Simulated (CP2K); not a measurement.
# SiN2H6O (SMILES N[SiH](N)O): PBE/TZV2P-MOLOPT-PBE-GTH (core potential)

Aim: the energy change on altering one bond length of SiN2H6O at PBE/TZV2P-MOLOPT-PBE-GTH (core potential), from 2 runs. 

The calculation is run with CP2K 2026.2.

### 1 The system as given

SiN2H6O: 10 atoms, total charge 0, spin state singlet. SMILES: `N[SiH](N)O`. The coordinates come from a PBE0-D4/def2-TZVP relaxation. This is one conformer, not always the lowest.

Bond lengths: N1–Si2 1.713 Å, Si2–N3 1.706 Å, Si2–O4 1.648 Å, N1–H5 1.007 Å, N1–H6 1.007 Å, Si2–H7 1.482 Å, N3–H8 1.007 Å, N3–H9 1.006 Å, O4–H10 0.959 Å. Some angles: N1–Si2–N3 104.7°, N1–Si2–O4 106.6°, N3–Si2–O4 119.3°, N1–Si2–H7 118.9°, N3–Si2–H7 106.1°, O4–Si2–H7 102.2°, Si2–N1–H5 119.8°, Si2–N1–H6 119.6°, Si2–N3–H8 121.6°, Si2–N3–H9 120.9°.

### 2 A single-point energy at PBE/TZV2P-MOLOPT-PBE-GTH (core potential)

job.inp

```
&FORCE_EVAL
    METHOD QS
    &DFT
        BASIS_SET_FILE_NAME BASIS_MOLOPT_UZH
        POTENTIAL_FILE_NAME POTENTIAL_UZH
        CHARGE 0
        MULTIPLICITY 1
        &QS
            METHOD GPW
            EPS_DEFAULT 1.0E-10
        &END
        &MGRID
            CUTOFF 400
            REL_CUTOFF 50
            NGRIDS 4
        &END
        &POISSON
            PERIODIC NONE
            POISSON_SOLVER MULTIPOLE
        &END
        &SCF
            SCF_GUESS ATOMIC
            EPS_SCF 1.0E-06
            MAX_SCF 80
            ADDED_MOS 5
            &DIAGONALIZATION
                ALGORITHM STANDARD
            &END
            &MIXING
                METHOD BROYDEN_MIXING
                ALPHA 0.3
                NBUFFER 8
            &END
        &END
        &XC
            &XC_FUNCTIONAL PBE
            &END
        &END
        &PRINT
            &MOMENTS
                PERIODIC F
                REFERENCE COM
                MAX_MOMENT 1
            &END
            &MO ON
                ENERGIES T
                OCCUPATION_NUMBERS T
                NDIGITS 6
                &EACH
                    QS_SCF 0
                &END
                ADD_LAST NUMERIC
            &END
            &HIRSHFELD OFF
            &END
        &END
    &END
    &SUBSYS
        &CELL
            ABC [angstrom] 10.1 11 10.4
            PERIODIC NONE
        &END
        &COORD
            N      4.159750     6.668800     5.457850
            Si     5.427550     5.539000     5.682750
            N      4.686650     4.203500     6.443050
            O      6.141950     5.335000     4.211450
            H      4.314550     7.489600     4.895450
            H      3.522050     6.858600     6.213850
            H      6.577950     5.912800     6.539650
            H      3.811750     3.828300     6.115350
            H      5.237550     3.510400     6.920950
            H      5.556050     5.135900     3.479050
        &END
        &KIND N
            BASIS_SET TZV2P-MOLOPT-PBE-GTH-q5
            POTENTIAL GTH-PBE-q5
        &END
        &KIND Si
            BASIS_SET TZV2P-MOLOPT-PBE-GTH-q4
            POTENTIAL GTH-PBE-q4
        &END
        &KIND O
            BASIS_SET TZV2P-MOLOPT-PBE-GTH-q6
            POTENTIAL GTH-PBE-q6
        &END
        &KIND H
            BASIS_SET TZV2P-MOLOPT-PBE-GTH-q1
            POTENTIAL GTH-PBE-q1
        &END
    &END
&END

&GLOBAL
    PROJECT_NAME job
    RUN_TYPE ENERGY
    PRINT_LEVEL MEDIUM
&END
```

Started as:

```console
OMP_NUM_THREADS=1 cp2k.psmp -i job.inp > job.out 2>&1
```

The program printed (excerpt; [...] marks lines left out):

```text
CP2K| version string:                                       CP2K version 2026.2
[...]
 GLOBAL| Method name                                                        CP2K
[...]
 GLOBAL| Run type                                                         ENERGY
[...]
 DFT| Spin restricted Kohn-Sham (RKS) calculation                            RKS
 DFT| Multiplicity                                                             1
[...]
 DFT| Charge                                                                   0
[...]
 FUNCTIONAL| PBE:
 QS| Method:                                                                 GPW
[...]
 QS| Density cutoff [a.u.]:                                                200.0
[...]
 QS| Relative density cutoff [a.u.]:                                        25.0
[...]
                             - Atoms:                                         10
[...]
                             - Spherical basis functions:                    200
[...]
 Number of electrons:                                                         26
[...]
     1 NoMix/Diag. 0.30E+00    1.3     0.80763133       -43.0666017811 -4.31E+01
[...]
    23 Broy./Diag. 0.30E+00    1.6     0.00000055       -43.5242507670  1.32E-06
  *** SCF run converged in    23 steps ***
[...]
  Overlap energy of the core charge distribution:               0.00000051940588
  Self energy of the core charge distribution:               -109.93290630000348
  Core Hamiltonian energy:                                     32.10472770149831
  Hartree energy:                                              46.39270000985299
  Exchange-correlation energy:                                -12.08877269776668
  Total energy:                                               -43.52425076701299
[...]
                     Mulliken Population Analysis
 #  Atom  Element  Kind  Atomic population                           Net charge
       1     N        1          5.290562                             -0.290562
       2     Si       2          3.289799                              0.710201
       3     N        1          5.279760                             -0.279760
       4     O        3          6.384521                             -0.384521
       5     H        4          0.947538                              0.052462
       6     H        4          0.943469                              0.056531
       7     H        4          1.106893                             -0.106893
       8     H        4          0.944989                              0.055011
       9     H        4          0.938080                              0.061920
      10     H        4          0.874390                              0.125610
 # Total charge                             26.000000                  0.000000
[...]
  Dipole moment [Debye]
    X= -0.1891948E+01 Y= -0.2753983E+00 Z= -0.1125961E+00  Total=      1.9151992
 ENERGY| Total FORCE_EVAL ( QS ) energy [hartree]            -43.524250767012994
[...]
```

It took 38 s on 1 thread of Arm Neoverse V2, shared host; peak memory 1.5 GiB.

### 3 The distorted shape, same level

job.inp

```
&GLOBAL
  PROJECT job
  RUN_TYPE ENERGY
  PRINT_LEVEL MEDIUM
&END GLOBAL

&FORCE_EVAL
  METHOD QUICKSTEP
  &DFT
    BASIS_SET_FILE_NAME BASIS_MOLOPT_UZH
    POTENTIAL_FILE_NAME POTENTIAL_UZH
    CHARGE 0
    MULTIPLICITY 1
    ! Quickstep
    &QS
      METHOD GPW
      EPS_DEFAULT 1.0E-10
    &END QS
    &MGRID
      CUTOFF 400
      REL_CUTOFF 50
      NGRIDS 4
    &END MGRID
    ! isolated system
    &POISSON
      PERIODIC NONE
      POISSON_SOLVER MULTIPOLE
    &END POISSON
    &SCF
      SCF_GUESS ATOMIC
      EPS_SCF 1.0E-06
      MAX_SCF 150
      ADDED_MOS 3
      &DIAGONALIZATION
        ALGORITHM STANDARD
      &END DIAGONALIZATION
      &MIXING
        METHOD BROYDEN_MIXING
        ALPHA 0.4
        NBUFFER 8
      &END MIXING
    &END SCF
    ! functional
    &XC
      &XC_FUNCTIONAL PBE
      &END XC_FUNCTIONAL
    &END XC
    ! extra output
    &PRINT
      &MOMENTS
        PERIODIC F
        REFERENCE COM
        MAX_MOMENT 1
      &END MOMENTS
      &MO ON
        ENERGIES T
        OCCUPATION_NUMBERS T
        NDIGITS 6
        &EACH
          QS_SCF 0
        &END EACH
        ADD_LAST NUMERIC
      &END MO
      &HIRSHFELD OFF
      &END HIRSHFELD
    &END PRINT
  &END DFT
  &SUBSYS
    ! vacuum box
    &CELL
      ABC [angstrom] 10.1 11.2 10.6
      PERIODIC NONE
    &END CELL
    &COORD
      N     -0.664382     1.415795    -0.251828
      Si     0.603418     0.285995    -0.026928
      N     -0.248600    -1.249800     0.847400
      O      1.317818     0.081995    -1.498228
      H     -0.509582     2.236595    -0.814228
      H     -1.302082     1.605595     0.504172
      H      1.753818     0.659795     0.829972
      H     -1.123500    -1.625000     0.519700
      H      0.302300    -1.942900     1.325300
      H      0.731918    -0.117105    -2.230628
    &END COORD
    &TOPOLOGY
      &CENTER_COORDINATES
      &END CENTER_COORDINATES
    &END TOPOLOGY
    &KIND N
      BASIS_SET TZV2P-MOLOPT-PBE-GTH-q5
      POTENTIAL GTH-PBE-q5
    &END KIND
    &KIND Si
      BASIS_SET TZV2P-MOLOPT-PBE-GTH-q4
      POTENTIAL GTH-PBE-q4
    &END KIND
    &KIND O
      BASIS_SET TZV2P-MOLOPT-PBE-GTH-q6
      POTENTIAL GTH-PBE-q6
    &END KIND
    &KIND H
      BASIS_SET TZV2P-MOLOPT-PBE-GTH-q1
      POTENTIAL GTH-PBE-q1
    &END KIND
  &END SUBSYS
&END FORCE_EVAL
```

Started as:

```console
OMP_NUM_THREADS=1 cp2k.psmp -i job.inp > job.out 2>&1
```

The program printed (excerpt; [...] marks lines left out):

```text
CP2K| version string:                                       CP2K version 2026.2
[...]
 GLOBAL| Method name                                                        CP2K
[...]
 GLOBAL| Run type                                                         ENERGY
[...]
 DFT| Spin restricted Kohn-Sham (RKS) calculation                            RKS
 DFT| Multiplicity                                                             1
[...]
 DFT| Charge                                                                   0
[...]
 FUNCTIONAL| PBE:
 QS| Method:                                                                 GPW
[...]
 QS| Density cutoff [a.u.]:                                                200.0
[...]
 QS| Relative density cutoff [a.u.]:                                        25.0
[...]
                             - Atoms:                                         10
[...]
                             - Spherical basis functions:                    200
[...]
 Number of electrons:                                                         26
[...]
     1 NoMix/Diag. 0.40E+00    1.3     0.80524361       -42.9975799280 -4.30E+01
[...]
    21 Broy./Diag. 0.40E+00    1.7     0.00000072       -43.5035868056  1.98E-07
  *** SCF run converged in    21 steps ***
[...]
  Overlap energy of the core charge distribution:               0.00000051482663
  Self energy of the core charge distribution:               -109.93290630000348
  Core Hamiltonian energy:                                     31.84949975133149
  Hartree energy:                                              46.59064837520072
  Exchange-correlation energy:                                -12.01082914695237
  Total energy:                                               -43.50358680559702
[...]
  Dipole moment [Debye]
    X= -0.1492386E+01 Y=  0.5595950E+00 Z= -0.5682359E+00  Total=      1.6921156
 ENERGY| Total FORCE_EVAL ( QS ) energy [hartree]            -43.503586805597017
[...]
```

It took 35 s on 1 thread of Arm Neoverse V2, shared host; peak memory 1.6 GiB.

### 4 What came out

Level: PBE/TZV2P-MOLOPT-PBE-GTH (core potential).

```
                                                          quantity         value
                                         first shape: total energy  -43.52425 Eh
                                        first shape: dipole moment        1.92 D
                                          first shape: HOMO energy      -6.02 eV
                                          first shape: LUMO energy      -0.12 eV
                                        first shape: HOMO–LUMO gap       5.90 eV
                                     distorted shape: total energy  -43.50359 Eh
                                    distorted shape: dipole moment        1.69 D
                                      distorted shape: HOMO energy      -5.43 eV
                                      distorted shape: LUMO energy      -0.24 eV
                                    distorted shape: HOMO–LUMO gap       5.19 eV
energy change with the Si2–N3 bond stretched from 1.706 to 1.962 Å      0.562 eV
```

What this shows: With the Si2–N3 bond stretched from 1.706 to 1.962 Å the energy rises by 0.56 eV (13.0 kcal/mol). The first shape isn't relaxed at this level, so the change isn't measured from a minimum.
